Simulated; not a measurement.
# CH6AlNO: the cost of one run

The runs use an electronic-structure code, Gaussian basis; the settings change from run to run.

## (1) The relaxed structure

The geometry comes from an earlier relaxation with PBE0-D4 in a triple-zeta def2 set; it is a stationary point, not always the lowest conformer.

10 atoms, charge 0, spin multiplicity 1.

Atoms are counted from 1 here; the program's logs count them from 0.

Bond lengths: N1–Al2 1.773 Å, N1–H5 1.006 Å, N1–H6 1.007 Å, Al2–C3 1.939 Å, Al2–O4 2.007 Å, Al2–H7 1.585 Å, C3–O4 1.515 Å, C3–H8 1.089 Å, C3–H9 1.088 Å, O4–H10 0.961 Å. Angles: Al2–N1–H5 125.7°, Al2–N1–H6 123.9°, H5–N1–H6 110.1°, N1–Al2–C3 122.1°, N1–Al2–O4 117.1°, N1–Al2–H7 119.3°, C3–Al2–O4 45.1°, C3–Al2–H7 118.6°, O4–Al2–H7 106.8°, Al2–C3–O4 69.8°, Al2–C3–H8 121.3°, Al2–C3–H9 126.4°, O4–C3–H8 109.8°, O4–C3–H9 107.0°, H8–C3–H9 110.2°, Al2–O4–C3 65.1°, Al2–O4–H10 121.9°, C3–O4–H10 111.1°.

## (2) PBE/aug-cc-pVTZ

This run has atoms shaken by 0.15 Å, D4 dispersion, high accuracy.

in.yaml reads:

```yaml
crystal:
  periodic: [false, false, false]
  atoms:
    - {symbol: N, position_ang: [-1.454696, 0.796088, 0.608948]}
    - {symbol: Al, position_ang: [-0.027758, 0.583765, 0.254860]}
    - {symbol: C, position_ang: [0.997969, -1.074174, 0.390035]}
    - {symbol: O, position_ang: [0.297100, -0.771422, -1.473025]}
    - {symbol: H, position_ang: [-2.099284, 0.500261, 0.796683]}
    - {symbol: H, position_ang: [-2.007323, 2.103624, 0.405590]}
    - {symbol: H, position_ang: [0.883016, 1.898451, -0.450477]}
    - {symbol: H, position_ang: [2.079810, -1.255835, 0.025549]}
    - {symbol: H, position_ang: [0.755424, -2.019204, 0.936394]}
    - {symbol: H, position_ang: [1.291439, -1.061975, -1.825291]}
basis:
  gaussian: {orbitals: aug-cc-pVTZ}
hamiltonian: {xc: {name: PBE}, dispersion: d4}
accuracy: high
```

Started as:

```bash
dft run in.yaml --threads 2 --pin off --events-out ev --progress --plain --max-ram 4352MiB
```

**Question.** How long does this run take on 2 threads of Arm Neoverse N1, shared host, and how much memory does it need?

About 76 s, with a peak of 3.2 GiB.
